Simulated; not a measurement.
# CaSn2Ir: the cost of one run

Method: DFT PBE, scalar-relativistic, plane waves, PAW.

1 further run of the same task is left out (it didn't finish).

## 1. The starting structure

It takes space group Cmcm (No. 63, orthorhombic). The conventional cell has a = 4.342 Å, b = 10.842 Å, c = 7.600 Å, α = 90.00°, β = 90.00°, γ = 90.00°. Around Ca (site symmetry m2m) lie 3 Ir at 3.03 to 3.23 Å and 10 Sn at 3.24 to 3.53 Å. Sn (site symmetry m) has 3 Ir at 2.74 to 2.76 Å and 4 Sn at 3.08 to 3.24 Å as nearest neighbours. Ir (site symmetry m2m) has 6 Sn at 2.74 to 2.76 Å and 1 Ca at 3.03 Å as nearest neighbours.

Structure file:

```
Ca Sn Ir
1.0
     2.17076   -5.42095    0.00000
     2.17076    5.42095    0.00000
     0.00000    0.00000    7.59995
Ca Sn Ir
2 4 2
Direct
  0.93205 0.06795 0.25000
  0.06795 0.93205 0.75000
  0.64560 0.35440 0.45285
  0.64560 0.35440 0.04715
  0.35440 0.64560 0.54715
  0.35440 0.64560 0.95285
  0.21119 0.78881 0.25000
  0.78881 0.21119 0.75000
```

This is candidate A: structure listed in a database for this formula (Cmcm, No. 63).

(A quick probe on a coarse mesh, which set the mesh and smearing, is not shown.)

## 3. The relaxation (candidate A)

input.yaml

```yaml
crystal:
  lattice:
    - [2.17076091, -5.42094994, 0.0]
    - [2.17076091, 5.42094994, 0.0]
    - [0.0, 0.0, 7.59995139]
  atoms:
    - { symbol: Ca, position: [0.9320498, 0.0679502, 0.25] }
    - { symbol: Ca, position: [0.0679502, 0.9320498, 0.75] }
    - { symbol: Sn, position: [0.64560267, 0.35439733, 0.45284531] }
    - { symbol: Sn, position: [0.64560267, 0.35439733, 0.04715469] }
    - { symbol: Sn, position: [0.35439733, 0.64560267, 0.54715469] }
    - { symbol: Sn, position: [0.35439733, 0.64560267, 0.95284531] }
    - { symbol: Ir, position: [0.2111925, 0.7888075, 0.25] }
    - { symbol: Ir, position: [0.7888075, 0.2111925, 0.75] }
basis:
  ecutwfc: 420
kpoints:
  mp_grid: { grid: [10, 10, 6] }
hamiltonian:
  xc: pbe
scf:
  occupations: { method: gaussian, width: 0.1 }
output:
  forces: true
  stress: true
  eigenvalues: true
  write_density: true
  write_potential: true
  elf: true
  volumetric_format: npy
relax:
  adjacent_minimum: "off"
  f_tol: 0.01
  max_steps: 80
  cell: { stress_tol: 0.05 }
```

On the command line:

```sh
dft run input.yaml --threads 1 --pin off --max-ram 2560MiB --backend cpu --events-out ev --progress --plain --runs-dir out
```

Q: Estimate wall time and peak memory on 1 thread of Arm Neoverse V1, shared host.

About 9.2 min, with a peak of 1.2 GiB.
